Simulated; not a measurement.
# BaHfS3: from a guess to a relaxed structure, part 3 of 4

The task: take a trial cell of BaHfS3 to zero force and stress.

DFT PBE, scalar-relativistic, plane waves, PAW. Earlier steps stand in the parts before.

## (4) Relaxation on the finer mesh

The end of the coarse run is made exact in the group found at a tolerance of 0.06 Å and reduced to its primitive cell.

File input.yaml:

```yaml
crystal:
  lattice:
    - [6.9828360462, 0.0, 0.0]
    - [0.0, 6.9828360462, 0.0]
    - [0.0, 0.0, 5.1046777881]
  atoms:
    - { symbol: Ba, position: [0.0, 0.5, 0.5] }
    - { symbol: Ba, position: [0.5, 0.0, 0.5] }
    - { symbol: Hf, position: [0.5, 0.5, 0.0] }
    - { symbol: Hf, position: [0.0, 0.0, 0.0] }
    - { symbol: S, position: [0.8003591196, 0.3003591196, 0.0] }
    - { symbol: S, position: [0.6996408804, 0.8003591196, 0.0] }
    - { symbol: S, position: [0.5, 0.5, 0.5] }
    - { symbol: S, position: [0.1996408804, 0.6996408804, 0.0] }
    - { symbol: S, position: [0.3003591196, 0.1996408804, 0.0] }
    - { symbol: S, position: [0.0, 0.0, 0.5] }
basis:
  ecutwfc: 420
kpoints:
  mp_grid: { grid: [4, 4, 6] }
hamiltonian:
  xc: pbe
scf:
  occupations: { method: gaussian, width: 0.02 }
output:
  forces: true
  stress: true
  eigenvalues: true
  write_density: true
  write_potential: true
  elf: true
  volumetric_format: npy
relax:
  adjacent_minimum: "off"
  f_tol: 0.01
  max_steps: 80
  cell: { stress_tol: 0.05 }
```

Started as:

```console
$ dft run input.yaml --threads 1 --pin off --max-ram 2560MiB --backend cpu --events-out ev --progress --plain --runs-dir out
```

The program printed:

```text
Warning: RAYON_NUM_THREADS=1 ignored (pool sized by the plan → 1); use --threads N
Engine: dft, aarch64-unknown-linux-gnu
Pseudopotentials: kind: paw
Pseudopotential: Ba, paw, valence charge 10, recommended cutoff 420 eV (normal), Ba.paw
Pseudopotential: Hf, paw, valence charge 26, recommended cutoff 420 eV (normal), Hf.paw
Pseudopotential: S, paw, valence charge 6, recommended cutoff 420 eV (normal), S.paw
Functional definition: PBE
  parameter kappa = 0.804
  parameter beta = 0.06672455060314922
  exchange = pbe_x(kappa = kappa, mu = beta*pi^2/3)
  correlation = pbe_c(beta = beta)
Crystal: 10 atoms, lattice volume = 248.904 Å³
Basis set: ecut = 420 eV, 4893 PW (Γ), exchange–correlation on 96×96×72 points (8 copies of the dense FFT grid, shifted against one another)
Bands: 65, of which v1, the nominal top of the filled ones, is band 54 counted from 1 (53 counted from 0)
Symmetry: 16 space group operations
Space group: P4/mbm (ITA 127), of the structure as read, at distance tolerance 6.3e-5 Å
k-points: 24 of 96
Non-local potential: Ba, projectors of the file, l = 0: 3, l = 1: 2, l = 2: 2, l = 3: 2
Non-local potential: Hf, projectors of the file, l = 0: 3, l = 1: 2, l = 2: 2, l = 3: 3
Non-local potential: S, projectors of the file, l = 0: 2, l = 1: 2, l = 2: 2
PAW form: soft (Blöchl's): semilocal exchange-correlation on the pseudo side does not see the compensation charge
PAW one-centre angular grid: Ba, 194 points (default); XC on 64 Gauss nodes
PAW one-centre angular grid: Hf, 590 points (default); XC on 64 Gauss nodes
PAW one-centre angular grid: S, 110 points (default); XC on 64 Gauss nodes
Initial density: superposition of atomic densities (neutral atoms: chi_scale 0, normalization atom), corrected by the library's trained network
Initial wavefunctions: pseudopotential atomic-orbital guess
Functional: x = pbe(κ = 0.804, μ = 0.2195149727645171), c = pbe(β = 0.06672455060314922)
SCF iter   1: F=—  HF=-48772.634626 eV  |F-HF|=—  |Δ(HF+E_count)|=         —  Δρ=1.51e-3  dr2=6.03e-3  ethr=1.77e-3  ⟨swp⟩=8.0  Hψ=6366  notcnv=0  defer=8
preconditioner: auto → Resta (q_TF=auto, 2.374 Å⁻¹)  ε∞=4.7  [insulator: Δε(μ)=0.858 eV  Ē_g=11.491 eV  σ=0.020 eV  W_gap=1.00  n_scr=62 (ndim 8)  ℏωp=22.1 eV  f_vac=0.007  D(μ)=0.00/eV (n_scr^D=0)  ε∞_Penn≈4.7]
SCF iter   2: F=—  HF=-48772.635600 eV  |F-HF|=—  |Δ(HF+E_count)|=   9.74e-4  Δρ=7.35e-4  dr2=1.13e-3  ethr=5.58e-6  ⟨swp⟩=2.8  Hψ=3373  notcnv=0  defer=96
SCF iter   3: F=—  HF=-48772.636006 eV  |F-HF|=—  |Δ(HF+E_count)|=   4.06e-4  Δρ=1.79e-4  dr2=8.46e-5  ethr=1.05e-6  ⟨swp⟩=2.0  Hψ=2398  notcnv=0  defer=96
SCF iter   4: F=—  HF=-48772.636492 eV  |F-HF|=—  |Δ(HF+E_count)|=   4.87e-4  Δρ=8.76e-5  dr2=2.11e-5  ethr=7.83e-8  ⟨swp⟩=2.0  Hψ=2737  notcnv=0  defer=96
SCF iter   5: F=—  HF=-48772.636494 eV  |F-HF|=—  |Δ(HF+E_count)|=   1.65e-6  Δρ=3.45e-5  dr2=4.35e-6  ethr=1.95e-8  ⟨swp⟩=2.0  Hψ=2742  notcnv=0  defer=96
SCF iter   6: F=—  HF=-48772.636493 eV  |F-HF|=—  |Δ(HF+E_count)|=   1.12e-6  Δρ=1.39e-5  dr2=7.62e-7  ethr=4.02e-9  ⟨swp⟩=2.0  Hψ=2419  notcnv=0  defer=96
SCF iter   7: F=-48772.636493 eV  HF=-48772.636493 eV  |F-HF|=1.46e-8  |Δ(HF+E_count)|=   3.22e-7  Δρ=3.46e-6  dr2=5.90e-8  ethr=9.26e-11  ⟨swp⟩=13.5  Hψ=12601  notcnv=0
SCF 1 converged in 7 iterations: F = -48772.636493 eV  dr2 = 5.90e-8
relax step   1: F+E_penalty+E_count = -48772.63649305 eV  Δ(F+E_penalty+E_count) = +0.000e0 eV  max|allowed force component| = 1.134e-2 eV/Å  Δτ_max = 0.0000 Å  P = -0.027 GPa  Ω = 248.904 Å³  (7 SCF iters, dr2 threshold 1.00e-7 eV, accepted)
Crystal: 10 atoms, lattice volume = 248.693 Å³
Initial density: handed on by an earlier stage of this run
Initial wavefunctions: those handed on with the density
iter 1 solved again at ethr=9.31e-8 eV; its pass at ethr=3.10e-3 eV (dr2=1.01e-4 eV) is discarded
SCF iter   1: F=—  HF=-48772.636494 eV  |F-HF|=—  |Δ(HF+E_count)|=         —  Δρ=1.95e-4  dr2=1.46e-4  ethr=9.31e-8  ⟨swp⟩=3.0  Hψ=6923  notcnv=0
preconditioner: auto → Resta (q_TF=auto, 2.374 Å⁻¹)  ε∞=4.7  [insulator: Δε(μ)=0.881 eV  Ē_g=11.492 eV  σ=0.020 eV  W_gap=1.00  n_scr=62 (ndim 8)  ℏωp=22.1 eV  f_vac=0.007  D(μ)=0.00/eV (n_scr^D=0)  ε∞_Penn≈4.7]
SCF iter   2: F=—  HF=-48772.636464 eV  |F-HF|=—  |Δ(HF+E_count)|=   2.94e-5  Δρ=1.11e-4  dr2=4.72e-5  ethr=9.31e-8  ⟨swp⟩=2.3  Hψ=1996  notcnv=0
SCF iter   3: F=—  HF=-48772.636892 eV  |F-HF|=—  |Δ(HF+E_count)|=   4.28e-4  Δρ=2.07e-5  dr2=1.58e-6  ethr=4.37e-8  ⟨swp⟩=2.0  Hψ=2175  notcnv=0
SCF iter   4: F=—  HF=-48772.636892 eV  |F-HF|=—  |Δ(HF+E_count)|=   8.66e-8  Δρ=1.16e-5  dr2=4.15e-7  ethr=1.46e-9  ⟨swp⟩=2.0  Hψ=2856  notcnv=0
SCF iter   5: F=-48772.636892 eV  HF=-48772.636892 eV  |F-HF|=3.78e-8  |Δ(HF+E_count)|=   2.87e-7  Δρ=4.50e-6  dr2=5.84e-8  ethr=8.61e-11  ⟨swp⟩=9.0  Hψ=12718  notcnv=0
SCF 2 converged in 5 iterations: F = -48772.636892 eV  dr2 = 5.84e-8
relax step   2: F+E_penalty+E_count = -48772.63689170 eV  Δ(F+E_penalty+E_count) = -3.986e-4 eV  max|allowed force component| = 1.610e-3 eV/Å  Δτ_max = 0.0047 Å  P = +0.027 GPa  Ω = 248.693 Å³  energy of the carried Pulay correction = +1.755e-5 eV  (5 SCF iters, dr2 threshold 9.30e-8 eV, accepted)
Initial wavefunctions: pseudopotential atomic-orbital guess (no wavefunctions were taken with the density)
iter 1 solved again at ethr=1.66e-7 eV; its pass at ethr=3.10e-3 eV (dr2=1.79e-4 eV) is discarded
SCF iter   1: F=—  HF=-48772.636431 eV  |F-HF|=—  |Δ(HF+E_count)|=         —  Δρ=4.49e-6  dr2=5.36e-8  ethr=1.66e-7  ⟨swp⟩=4.1  Hψ=11278  notcnv=0  defer=1
eigensolver tolerance schedule: the retry pair's looser diagonalisation over-reported the residual by 3347.80 of it (diagonalisation noise at 0.22 of the residual, at the tolerance the schedule requests for it); recorded, not acted on — ethr = c·dr2/N_el stays at c = 1.0e-1
SCF iter   2: F=—  HF=-48772.636870 eV  |F-HF|=—  |Δ(HF+E_count)|=   4.38e-4  Δρ=3.39e-6  dr2=3.20e-8  ethr=4.96e-11  ⟨swp⟩=3.0  Hψ=3410  notcnv=0  defer=1
SCF iter   3: F=—  HF=-48772.636870 eV  |F-HF|=—  |Δ(HF+E_count)|=   1.90e-8  Δρ=1.55e-6  dr2=1.02e-8  ethr=2.96e-11  ⟨swp⟩=2.0  Hψ=2400  notcnv=0  defer=1
SCF iter   4: F=—  HF=-48772.636870 eV  |F-HF|=—  |Δ(HF+E_count)|=   7.46e-9  Δρ=9.86e-7  dr2=1.72e-9  ethr=9.48e-12  ⟨swp⟩=2.0  Hψ=2658  notcnv=0  defer=1
SCF iter   5: F=—  HF=-48772.636870 eV  |F-HF|=—  |Δ(HF+E_count)|=  3.78e-10  Δρ=4.70e-7  dr2=3.03e-10  ethr=1.59e-12  ⟨swp⟩=2.0  Hψ=2525  notcnv=0  defer=1
SCF iter   6: F=-48772.636870 eV  HF=-48772.636870 eV  |F-HF|=0.00e0  |Δ(HF+E_count)|=  3.35e-10  Δρ=6.49e-8  dr2=1.32e-11  ethr=1.00e-12  ⟨swp⟩=7.2  Hψ=8602  notcnv=0
SCF 3 converged in 6 iterations: F = -48772.636870 eV  dr2 = 1.32e-11
relax step   3: F+E_penalty+E_count = -48772.63686962 eV  Δ(F+E_penalty+E_count) = +2.209e-5 eV  max|allowed force component| = 1.614e-3 eV/Å  Δτ_max = 0.0000 Å  P = +0.027 GPa  Ω = 248.693 Å³  stress off target by 3.16e-2 GPa  SCF on the basis re-selected at this cell (its energy is not comparable with the rows above)  (6 SCF iters)
basis re-selected at this cell: Δ(F+E_penalty+E_count) = +2.209e-5 eV, ΔP = -0.000 GPa vs the last step (what re-selecting the basis moved, of the pressure what is left beyond the Pulay correction that the steps carried, after the strain that the cell walked since its last selection, with what the two solves' SCF thresholds leave and, on support functions, any second-order correction that the steps lacked; it is no measure of the basis error at this ecutwfc). This SCF's stress stands 3.16e-2 GPa from its target on what of the cell is left free (relax.cell.stress_tol is 5.00e-2 GPa) and its largest allowed force component is 1.61e-3 eV/Å (relax.f_tol is 1.00e-2 eV/Å): within both
SCF converged after 6 iterations
Free energy (F): -48772.636870 eV
Harris-Foulkes:  -48772.636870 eV  (|F-HF|=0.00e0)
Internal energy: -48772.636870 eV  (E = F + TS)
E sigma→0 (E₀):  -48772.636870 eV
Fermi energy:    9.123697 eV
--- Per-component energies (eV) ---
  E_band       = -492.066792
  E_kinetic    = 1820.890629
  E_local      = -16908.148107  (includes V_loc(G=0)·N_el)
  E_nonlocal   = -2204.889006
  E_hartree    = 7690.595973
  E_xc         = -1521.716375
  E_vxc        = -1331.881738  (∫ρ·V_xc dr)
  E_paw        = -27906.160978  (= ΣΔE_a)
  E_vpaw       = 2750.769666  (= ΣTr[D̂ρ^β])
  E_aug_tail   = 0.000003  (compensation charges beyond the density's cutoff)
  E_ewald      = -9743.209010
  E_smearing   = -0.000000  (= −TS)
  E_closure    = -0.000000  (closes the sum)
  Σ components = -48772.636870   (vs F -48772.636870, Δ=0.00e0)
--- Forces (eV/Å), atoms counted from 1 ---
  atom   1  Ba     0.00000000     0.00000000     0.00000000
  atom   2  Ba     0.00000000    -0.00000000     0.00000000
  atom   3  Hf     0.00000000    -0.00000000     0.00000000
  atom   4  Hf     0.00000000     0.00000000     0.00000000
  atom   5  S      0.00161367     0.00161367     0.00000000
  atom   6  S     -0.00161367     0.00161367     0.00000000
  atom   7  S      0.00000000    -0.00000000     0.00000000
  atom   8  S     -0.00161367    -0.00161367     0.00000000
  atom   9  S      0.00161367    -0.00161367     0.00000000
  atom  10  S     -0.00000000     0.00000000     0.00000000
  max |Σ_I F_I| component: 6.94e-18 eV/Å
--- Stress (GPa, compression-positive) ---
        0.024782       0.000000       0.000000
        0.000000       0.024782       0.000000
        0.000000       0.000000       0.031606
  P = ⅓ Tr σ = 0.0271 GPa (0.271 kbar)
--- Band table (eV; the first three rows and the last of 24) ---
  k-point 0: bands = ["-53.4954", "-53.4954", "-22.1601", "-22.1595", "-22.1456", "-22.1456", "-22.1359", "-22.1359", "-18.1170", "-18.1081", "-3.8901", "-3.7928", "-3.7928", "-3.4519", "-3.4515", "-3.4510", "-3.4510", "-3.4479", "-3.4479", "-3.4470", "-3.4470", "-3.4395", "-3.4373", "-3.4339", "-3.4339", "-3.4265", "-3.4265", "-3.3359", "-3.3359", "-3.3157", "-3.2727", "-3.1539", "-2.7782", "-2.7679", "-2.0867", "-2.0867", "3.9936", "4.7653", "5.1507", "5.7163", "5.7763", "5.7763", "6.0485", "6.0485", "6.5771", "7.1261", "7.1261", "7.6818", "7.7541", "7.7541", "7.7964", "8.3911", "8.5111", "8.5111", "9.5644", "9.5644", "9.8566", "11.1935", "11.8398", "11.9056", "11.9056", "11.9123", "12.1942", "12.5041", "13.1887"]
  k-point 1: bands = ["-53.4954", "-53.4953", "-22.1620", "-22.1614", "-22.1455", "-22.1455", "-22.1358", "-22.1358", "-18.1159", "-18.1072", "-4.0392", "-3.7350", "-3.7350", "-3.4807", "-3.4711", "-3.4695", "-3.4501", "-3.4501", "-3.4479", "-3.4465", "-3.4465", "-3.4408", "-3.4373", "-3.4338", "-3.4338", "-3.4283", "-3.4264", "-3.4264", "-3.3324", "-3.3324", "-3.1874", "-3.0101", "-2.6065", "-2.6033", "-2.1819", "-2.1819", "3.8826", "4.8952", "5.1566", "5.4002", "5.7221", "5.7221", "5.9068", "5.9068", "6.0678", "7.3170", "7.3170", "7.4654", "7.5970", "7.5970", "7.6809", "7.9346", "8.3931", "8.3931", "9.8938", "10.2313", "10.2313", "11.3566", "12.0492", "12.1217", "12.1217", "12.3840", "12.9860", "13.1878", "13.3395"]
  k-point 2: bands = ["-53.4954", "-53.4953", "-22.1658", "-22.1652", "-22.1454", "-22.1454", "-22.1357", "-22.1357", "-18.1137", "-18.1053", "-4.2575", "-3.6747", "-3.5983", "-3.5983", "-3.5120", "-3.5104", "-3.4479", "-3.4477", "-3.4466", "-3.4466", "-3.4451", "-3.4451", "-3.4391", "-3.4373", "-3.4337", "-3.4337", "-3.4265", "-3.4265", "-3.3225", "-3.3225", "-2.8639", "-2.7346", "-2.4162", "-2.3963", "-2.3963", "-2.3846", "3.5317", "4.8198", "5.1685", "5.1811", "5.4279", "5.5512", "5.5512", "5.8790", "5.8790", "6.7924", "6.7972", "6.7972", "7.0929", "8.1512", "8.2518", "8.2518", "8.3084", "8.3084", "9.9742", "11.3619", "11.3619", "11.5640", "12.3154", "12.5648", "12.5648", "12.8430", "13.0584", "13.0853", "13.3124"]
  k-point 23: bands = ["-53.4954", "-53.4954", "-22.1674", "-22.1674", "-22.1457", "-22.1457", "-22.1354", "-22.1354", "-18.1084", "-18.1084", "-3.9256", "-3.9256", "-3.7789", "-3.7789", "-3.4520", "-3.4520", "-3.4496", "-3.4496", "-3.4452", "-3.4452", "-3.4409", "-3.4409", "-3.4355", "-3.4355", "-3.4314", "-3.4314", "-3.4298", "-3.4298", "-3.2855", "-3.2855", "-3.1478", "-3.1478", "-2.2098", "-2.2098", "-1.9716", "-1.9716", "3.8591", "3.8591", "4.8279", "4.8279", "5.1484", "5.1484", "6.2059", "6.2059", "6.5052", "6.5052", "6.7081", "6.7081", "7.1183", "7.1183", "7.2814", "7.2814", "8.4491", "8.4491", "11.3922", "11.3922", "12.0206", "12.0206", "12.3961", "12.3961", "13.3705", "13.3705", "13.7703", "13.7703", "13.9016"]
--- Relaxed structure (2 steps of the walk, 2 accepted, 1 SCFs on fresh bases) ---
  F+E_penalty+E_count = -48772.63686962 eV   max|allowed force component| = 1.614e-3 eV/Å   (the final SCF, on the basis selected at the relaxed cell)
  cell:  # Å, volume = 248.6930 Å³
    - [6.984724236153712, 0.0, 0.0]
    - [0.0, 6.984724236153712, 0.0]
    - [0.0, 0.0, 5.097590803933355]
  atoms:
    - { symbol: Ba, position: [1.2421339012540808e-20, 0.5, 0.49999999999999994] }
    - { symbol: Ba, position: [0.5, 2.0685684852596285e-36, 0.49999999999999994] }
    - { symbol: Hf, position: [0.5, 0.5, 0.0] }
    - { symbol: Hf, position: [1.2421339012540876e-20, 1.2411410911557774e-35, 0.0] }
    - { symbol: S, position: [0.8008372317939967, 0.30083723179399663, 0.0] }
    - { symbol: S, position: [0.6991627682060034, 0.8008372317939967, 0.0] }
    - { symbol: S, position: [0.5, 0.5, 0.49999999999999994] }
    - { symbol: S, position: [0.19916276820600343, 0.6991627682060034, 0.0] }
    - { symbol: S, position: [0.30083723179399663, 0.19916276820600343, 0.0] }
    - { symbol: S, position: [1.2421339012540808e-20, 1.2411410911557774e-35, 0.49999999999999994] }
```

Run time: 79 s. Hardware: 1 thread of Arm Neoverse V2, shared host; peak memory 0.66 GiB.

Step by step:

```
step  E - E(step 1) (eV/cell)  largest force component (eV/Å)  pressure (GPa)  volume (Å³)
   1                   0.0000                          0.0113           -0.03       248.90
   2                  -0.0004                          0.0016            0.03       248.69
   3                  -0.0004                          0.0016            0.03       248.69
```

Step 1 is the start. Step 3 repeats the geometry before it on a plane-wave basis chosen anew for that cell, so its energy need not be comparable with the rows above.

|  | before | after | change |
| --- | --- | --- | --- |
| a (Å) | 6.983 | 6.985 | 0.0 % |
| b (Å) | 6.983 | 6.985 | 0.0 % |
| c (Å) | 5.105 | 5.098 | -0.1 % |
| volume (Å³/atom) | 24.89 | 24.87 | -0.1 % |
| shortest distance (Å) | 2.518 | 2.520 | +0.1 % |
| space group (0.01 Å) | P4/mbm | P4/mbm | same |

Forces and stress were held to the start's 16 operations: a distortion of lower symmetry was not tested.

Density in a lattice plane of the grid's cell (edges 6.98 and 5.10 Å, at 0.000 of the third edge), which holds Ba and Hf and S.

Ten even steps from '0' (-0.04 e/Å³) to '9' (35.47 e/Å³):
```
531000000000000000000013
100000000000000000000000
000000000000000000000000
000000000000000000000000
000000000000000000000000
000000000000000000000000
000000000000000000000000
000000000000000000000000
000000000000000000000000
000000000000000000000000
000000000000000000000000
100000000000000000000000
531000000000000000000013
962000000000000000000026
```
Columns run along the first of these edges and rows up along the second, over one cell in 24 and 14 even steps from the bottom left corner. Atoms in the plane (fractional): Ba at (0.50, 0.50), Hf at (0.00, 0.00), S at (0.00, 0.50).

ELF in the same plane.

Ten even steps from '0' (0.03) to '9' (0.87):
```
998301344420002444310389
763001232100000123210036
221100000001210000000112
776521000368886300012567
999862003899999830026899
369984017994149971048996
018995028960006982059981
369984017994149971048996
999862003899999830026899
776521000368886300012567
221100000001210000000112
763001232100000123210036
998301344420002444310389
899411345420002454311499
```
Columns run along the first of these edges and rows up along the second, over one cell in 24 and 14 even steps from the bottom left corner. Atoms in the plane (fractional): Ba at (0.50, 0.50), Hf at (0.00, 0.00), S at (0.00, 0.50).

Both are smooth fields of the valence electrons: close to the nuclei they are not physical.

The highest ELF values outside the cores: 0.88 in the shell around S, 0.9 Å from S.

(Part 3 of 4 ends here.)
